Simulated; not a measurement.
# CH5F3Si: the cost of one run

All numbers below are computed with an electronic-structure code (UKS LDA/STO-3G).

### Step 1. Starting point

Bond lengths: Si1–C2 2.165 Å, Si1–F3 1.582 Å, Si1–F4 1.602 Å, Si1–F5 1.582 Å, C2–H8 1.091 Å, C2–H9 1.096 Å, C2–H10 1.089 Å. Angles: Si1–C2–H8 114.7°, Si1–C2–H9 106.1°, Si1–C2–H10 113.6°, H8–C2–H9 104.7°, H8–C2–H10 111.9°, H9–C2–H10 104.8°, C2–Si1–F3 114.2°, C2–Si1–F4 102.9°, C2–Si1–F5 113.6°, F3–Si1–F4 98.8°, F3–Si1–F5 123.3°, F4–Si1–F5 98.5°.

Coordinates:

```xyz
10

Si   -0.7574    0.4771    0.5165
C     0.5404   -0.6047   -0.8376
F    -1.1370   -0.3211    1.8283
F    -2.1760    0.4175   -0.2253
F    -0.5422    2.0443    0.4855
H     0.9278   -0.0239    0.3871
H     0.9752    0.4505    1.2446
H     0.9591   -1.5257   -0.4299
H    -0.0941   -0.9327   -1.6686
H     1.3041    0.0187   -1.3005
```

### Step 2. Pulling towards end A

Springs on the bonds that form and break draw the guess towards this end; the thresholds are loose.

The input, input.yaml:

```yaml
crystal:
  periodic: [false, false, false]
  atoms:
    - { symbol: Si, position_ang: [-0.7574, 0.4771, 0.5165] }
    - { symbol: C, position_ang: [0.5404, -0.6047, -0.8376] }
    - { symbol: F, position_ang: [-1.137, -0.3211, 1.8283] }
    - { symbol: F, position_ang: [-2.176, 0.4175, -0.2253] }
    - { symbol: F, position_ang: [-0.5422, 2.0443, 0.4855] }
    - { symbol: H, position_ang: [0.9278, -0.0239, 0.3871] }
    - { symbol: H, position_ang: [0.9752, 0.4505, 1.2446] }
    - { symbol: H, position_ang: [0.9591, -1.5257, -0.4299] }
    - { symbol: H, position_ang: [-0.0941, -0.9327, -1.6686] }
    - { symbol: H, position_ang: [1.3041, 0.0187, -1.3005] }
magnetization:
  spin_polarized: true
basis:
  gaussian: { orbitals: STO-3G }
hamiltonian:
  xc: lda
relax:
  f_tol: 0.15
  max_steps: 25
  restrain:
    - { distance: [0, 6], at: 2.72, k: 30.0 }
    - { distance: [5, 1], at: 2.37, k: 30.0 }
    - { distance: [0, 1], at: 1.87, k: 30.0 }
    - { distance: [5, 6], at: 0.62, k: 30.0 }
```

On the command line:

```bash
$ dft run input.yaml --threads 1 --pin off --max-ram 2048MiB --backend cpu --events-out ev --progress --plain --runs-dir out
```

**Question.** How long does this run take on 1 thread of an x86-64 CPU, shared host, and how much memory does it need?

About 10 s, with a peak of 0.17 GiB.
